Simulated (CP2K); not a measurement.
# revPBE-D3(BJ)/TZV2P-MOLOPT-PBE-GTH (core potential) run of SiAsNH6 (SMILES N[AsH][SiH3])

What is the energy change on altering one bond length of SiAsNH6 at revPBE-D3(BJ)/TZV2P-MOLOPT-PBE-GTH (core potential)? 

Program for the calculation: CP2K 2026.2.

**1. The structure to begin with**

SiAsNH6 has 9 atoms, charge 0, and is taken as a singlet. SMILES: `N[AsH][SiH3]`. The shape is that of a PBE0-D4/def2-TZVP optimisation. This is one conformer, not always the lowest.

Bond lengths: N1–As2 1.864 Å, As2–Si3 2.365 Å, N1–H4 1.011 Å, N1–H5 1.011 Å, As2–H6 1.537 Å, Si3–H7 1.488 Å, Si3–H8 1.485 Å, Si3–H9 1.489 Å. Some angles: N1–As2–Si3 95.0°, N1–As2–H6 101.5°, Si3–As2–H6 91.9°, As2–N1–H4 110.5°, As2–N1–H5 114.1°, As2–Si3–H7 108.9°, As2–Si3–H8 109.3°, As2–Si3–H9 111.1°, H4–N1–H5 108.7°, H7–Si3–H8 109.3°.

**2. A single-point energy at revPBE-D3(BJ)/TZV2P-MOLOPT-PBE-GTH (core potential)**

The input, qs.inp:

```
&GLOBAL
  PROJECT_NAME qs
  RUN_TYPE ENERGY
  PRINT_LEVEL MEDIUM
&END GLOBAL

&FORCE_EVAL
  METHOD QUICKSTEP
  &DFT
    BASIS_SET_FILE_NAME BASIS_MOLOPT_UZH
    POTENTIAL_FILE_NAME POTENTIAL_UZH
    &QS
      METHOD GPW
      EPS_DEFAULT 1.0E-10
    &END QS
    &MGRID
      CUTOFF 400
      REL_CUTOFF 50
      NGRIDS 4
    &END MGRID
    &POISSON
      PERIODIC NONE
      POISSON_SOLVER MULTIPOLE
    &END POISSON
    &SCF
      SCF_GUESS ATOMIC
      EPS_SCF 1.0E-06
      MAX_SCF 100
      ADDED_MOS 5
      &DIAGONALIZATION
        ALGORITHM STANDARD
      &END DIAGONALIZATION
      &MIXING
        METHOD BROYDEN_MIXING
        ALPHA 0.3
        NBUFFER 8
      &END MIXING
    &END SCF
    &XC
      &XC_FUNCTIONAL
        &PBE
          PARAMETRIZATION REVPBE
        &END PBE
      &END XC_FUNCTIONAL
      &VDW_POTENTIAL
        POTENTIAL_TYPE PAIR_POTENTIAL
        &PAIR_POTENTIAL
          TYPE DFTD3(BJ)
          PARAMETER_FILE_NAME dftd3.dat
          REFERENCE_FUNCTIONAL revPBE
          R_CUTOFF 15
        &END PAIR_POTENTIAL
      &END VDW_POTENTIAL
    &END XC
    &PRINT
      &MOMENTS
        PERIODIC F
        REFERENCE COM
        MAX_MOMENT 1
      &END MOMENTS
      &MO ON
        ENERGIES T
        OCCUPATION_NUMBERS T
        NDIGITS 6
        &EACH
          QS_SCF 0
        &END EACH
        ADD_LAST NUMERIC
      &END MO
      &HIRSHFELD OFF
      &END HIRSHFELD
    &END PRINT
  &END DFT
  &SUBSYS
    &CELL
      ABC 10.4 11 10.8
      PERIODIC NONE
    &END CELL
    &COORD
      N     -1.101100     0.719000    -1.145600
      As     0.735100     0.438100    -0.988900
      Si     0.557300    -1.064700     0.828600
      H     -1.303700     1.291400    -1.954300
      H     -1.525300     1.144300    -0.332300
      H      1.144100     1.592600    -0.059800
      H      1.889500    -1.194000     1.477900
      H      0.123900    -2.393300     0.326700
      H     -0.431200    -0.579700     1.830600
    &END COORD
    &TOPOLOGY
      &CENTER_COORDINATES
      &END CENTER_COORDINATES
    &END TOPOLOGY
    &KIND N
      BASIS_SET TZV2P-MOLOPT-PBE-GTH-q5
      POTENTIAL GTH-PBE-q5
    &END KIND
    &KIND As
      BASIS_SET TZV2P-MOLOPT-PBE-GTH-q5
      POTENTIAL GTH-PBE-q5
    &END KIND
    &KIND Si
      BASIS_SET TZV2P-MOLOPT-PBE-GTH-q4
      POTENTIAL GTH-PBE-q4
    &END KIND
    &KIND H
      BASIS_SET TZV2P-MOLOPT-PBE-GTH-q1
      POTENTIAL GTH-PBE-q1
    &END KIND
  &END SUBSYS
&END FORCE_EVAL
```

Launch:

```sh
OMP_NUM_THREADS=1 cp2k.psmp -i qs.inp -o qs.out
```

Standard output:

```text
CP2K| version string:                                       CP2K version 2026.2
[...]
 GLOBAL| Method name                                                        CP2K
[...]
 GLOBAL| Run type                                                         ENERGY
[...]
 DFT| Spin restricted Kohn-Sham (RKS) calculation                            RKS
 DFT| Multiplicity                                                             1
[...]
 DFT| Charge                                                                   0
[...]
 FUNCTIONAL| PBE:
[...]
 QS| Method:                                                                 GPW
[...]
 QS| Density cutoff [a.u.]:                                                200.0
[...]
 QS| Relative density cutoff [a.u.]:                                        25.0
[...]
                             - Atoms:                                          9
[...]
                             - Spherical basis functions:                    171
[...]
 Number of electrons:                                                         20
[...]
     1 NoMix/Diag. 0.30E+00    1.8     0.79813060       -23.3202711391 -2.33E+01
[...]
    22 Broy./Diag. 0.30E+00    2.3     0.00000051       -23.7627043259 -1.74E-06
  *** SCF run converged in    22 steps ***
[...]
  Overlap energy of the core charge distribution:               0.00000057747809
  Self energy of the core charge distribution:                -57.09088860703942
  Core Hamiltonian energy:                                     15.57372175932698
  Hartree energy:                                              25.25206525230607
  Exchange-correlation energy:                                 -7.48043659125763
  Dispersion energy:                                           -0.01716671666883
  Total energy:                                               -23.76270432585474
[...]
                     Mulliken Population Analysis
 #  Atom  Element  Kind  Atomic population                           Net charge
       1     N        1          5.124988                             -0.124988
       2     As       2          5.020823                             -0.020823
       3     Si       3          3.621600                              0.378400
       4     H        4          0.972857                              0.027143
       5     H        4          0.958561                              0.041439
       6     H        4          1.041832                             -0.041832
       7     H        4          1.088739                             -0.088739
       8     H        4          1.082155                             -0.082155
       9     H        4          1.088445                             -0.088445
 # Total charge                             20.000000                  0.000000
[...]
  Dipole moment [Debye]
    X= -0.3089483E+00 Y=  0.1187168E+01 Z=  0.1538378E+00  Total=      1.2363180
 ENERGY| Total FORCE_EVAL ( QS ) energy [hartree]            -23.762704325854742
[...]
```

Wall time 50 s (1 thread of Arm Neoverse V1, shared host); peak memory 1.6 GiB.

**3. The distorted shape, same level**

The input, molecule.inp:

```
&GLOBAL
   PROJECT_NAME molecule
   RUN_TYPE ENERGY
   PRINT_LEVEL MEDIUM
&END GLOBAL
&FORCE_EVAL
   METHOD QS
   &DFT
      BASIS_SET_FILE_NAME BASIS_MOLOPT_UZH
      POTENTIAL_FILE_NAME POTENTIAL_UZH
      &QS
         METHOD GPW
         EPS_DEFAULT 1.0E-10
      &END QS
      &MGRID
         CUTOFF 400
         REL_CUTOFF 50
         NGRIDS 4
      &END MGRID
      &POISSON
         PERIODIC NONE
         POISSON_SOLVER MULTIPOLE
      &END POISSON
      &SCF
         SCF_GUESS ATOMIC
         EPS_SCF 1.0E-06
         MAX_SCF 40
         &OT
            MINIMIZER CG
            PRECONDITIONER FULL_SINGLE_INVERSE
         &END OT
         &OUTER_SCF
            EPS_SCF 1.0E-06
            MAX_SCF 10
         &END OUTER_SCF
      &END SCF
      ! exchange and correlation
      &XC
         &XC_FUNCTIONAL
            &PBE
               PARAMETRIZATION REVPBE
            &END PBE
         &END XC_FUNCTIONAL
         &VDW_POTENTIAL
            POTENTIAL_TYPE PAIR_POTENTIAL
            &PAIR_POTENTIAL
               TYPE DFTD3(BJ)
               PARAMETER_FILE_NAME dftd3.dat
               REFERENCE_FUNCTIONAL revPBE
               R_CUTOFF 15
            &END PAIR_POTENTIAL
         &END VDW_POTENTIAL
      &END XC
      &PRINT
         &MOMENTS
            PERIODIC F
            REFERENCE COM
            MAX_MOMENT 1
         &END MOMENTS
         &MO_CUBES
            NLUMO 1
            NHOMO -1
            WRITE_CUBE F
         &END MO_CUBES
         &HIRSHFELD OFF
         &END HIRSHFELD
      &END PRINT
   &END DFT
   &SUBSYS
      ! box in angstrom
      &CELL
         ABC 10.9 11 10.8
         PERIODIC NONE
      &END CELL
      &COORD
         UNIT bohr
         N     -1.1188124     0.3942536    -4.0092033
         As     2.3511028    -0.1365705    -3.7130832
         Si     2.0151095    -2.9764509    -0.2785059
         H     -1.5016709     1.4759328    -5.5374248
         H     -2.8823993     2.1624136    -0.6279560
         H      3.1240007     2.0451183    -1.9573386
         H      4.5326026    -3.2207925     0.9484932
         H      1.1961022    -5.4871411    -1.2269595
         H      0.1471152    -2.0599338     1.6149996
      &END COORD
      &TOPOLOGY
         &CENTER_COORDINATES
         &END CENTER_COORDINATES
      &END TOPOLOGY
      &KIND N
         BASIS_SET TZV2P-MOLOPT-PBE-GTH-q5
         POTENTIAL GTH-PBE-q5
      &END KIND
      &KIND As
         BASIS_SET TZV2P-MOLOPT-PBE-GTH-q5
         POTENTIAL GTH-PBE-q5
      &END KIND
      &KIND Si
         BASIS_SET TZV2P-MOLOPT-PBE-GTH-q4
         POTENTIAL GTH-PBE-q4
      &END KIND
      &KIND H
         BASIS_SET TZV2P-MOLOPT-PBE-GTH-q1
         POTENTIAL GTH-PBE-q1
      &END KIND
   &END SUBSYS
&END FORCE_EVAL
```

Launch:

```sh
OMP_NUM_THREADS=1 cp2k.psmp -i molecule.inp -o molecule.out
```

Standard output:

```text
CP2K| version string:                                       CP2K version 2026.2
[...]
 GLOBAL| Method name                                                        CP2K
[...]
 GLOBAL| Run type                                                         ENERGY
[...]
 DFT| Spin restricted Kohn-Sham (RKS) calculation                            RKS
 DFT| Multiplicity                                                             1
[...]
 DFT| Charge                                                                   0
[...]
 FUNCTIONAL| PBE:
[...]
 QS| Method:                                                                 GPW
[...]
 QS| Density cutoff [a.u.]:                                                200.0
[...]
 QS| Relative density cutoff [a.u.]:                                        25.0
[...]
                             - Atoms:                                          9
[...]
                             - Spherical basis functions:                    171
[...]
 Number of electrons:                                                         20
[...]
     1 OT CG       0.80E-01    2.0     0.09464132       -22.0599768466 -2.21E+01
[...]
    27 OT CG       0.13E+00    2.1     0.00000062       -23.5972261390 -1.63E-10
  *** SCF run converged in    27 steps ***
[...]
  Overlap energy of the core charge distribution:               0.00000047663562
  Self energy of the core charge distribution:                -57.09088860703942
  Core Hamiltonian energy:                                     15.13628071666513
  Hartree energy:                                              25.64644276667932
  Exchange-correlation energy:                                 -7.27143686766516
  Dispersion energy:                                           -0.01762462429655
  Total energy:                                               -23.59722613902105
[...]
                     Mulliken Population Analysis
 #  Atom  Element  Kind  Atomic population                           Net charge
       1     N        1          5.239179                             -0.239179
       2     As       2          4.931982                              0.068018
       3     Si       3          3.602976                              0.397024
       4     H        4          0.978315                              0.021685
       5     H        4          0.989072                              0.010928
       6     H        4          1.015297                             -0.015297
       7     H        4          1.091738                             -0.091738
       8     H        4          1.081151                             -0.081151
       9     H        4          1.070292                             -0.070292
 # Total charge                             20.000000                 -0.000000
[...]
  Dipole moment [Debye]
    X=  0.1158611E+01 Y=  0.5551078E+00 Z= -0.1892351E+00  Total=      1.2985891
[...]
 HOMO - LUMO gap [eV] :    1.308227
 ENERGY| Total FORCE_EVAL ( QS ) energy [hartree]            -23.597226139021050
[...]
```

Wall time 95 s (1 thread of Arm Neoverse V1, shared host); peak memory 0.98 GiB.

**4. Results**

Level: revPBE-D3(BJ)/TZV2P-MOLOPT-PBE-GTH (core potential).

| quantity | value |
| --- | --- |
| first shape: total energy | -23.76270 Eh |
| first shape: dipole moment | 1.24 D |
| first shape: HOMO energy | -5.90 eV |
| first shape: LUMO energy | -1.05 eV |
| first shape: HOMO–LUMO gap | 4.84 eV |
| first shape: dispersion energy | -45.07 kJ/mol |
| distorted shape: total energy | -23.59723 Eh |
| distorted shape: dipole moment | 1.30 D |
| distorted shape: HOMO energy | -5.91 eV |
| distorted shape: LUMO energy | -4.60 eV |
| distorted shape: HOMO–LUMO gap | 1.31 eV |
| distorted shape: dispersion energy | -46.27 kJ/mol |
| energy change with the N1–H5 bond stretched from 1.011 to 2.224 Å | 4.503 eV |

One bond (distorted shape) is far stretched, which a spin-restricted single reference describes badly; a broken-symmetry solution may lie lower. With the N1–H5 bond stretched from 1.011 to 2.224 Å the energy rises by 4.50 eV (104 kcal/mol). The first shape isn't relaxed at this level, so the change isn't measured from a minimum. A restricted reference can't describe the breaking bond well at this length.
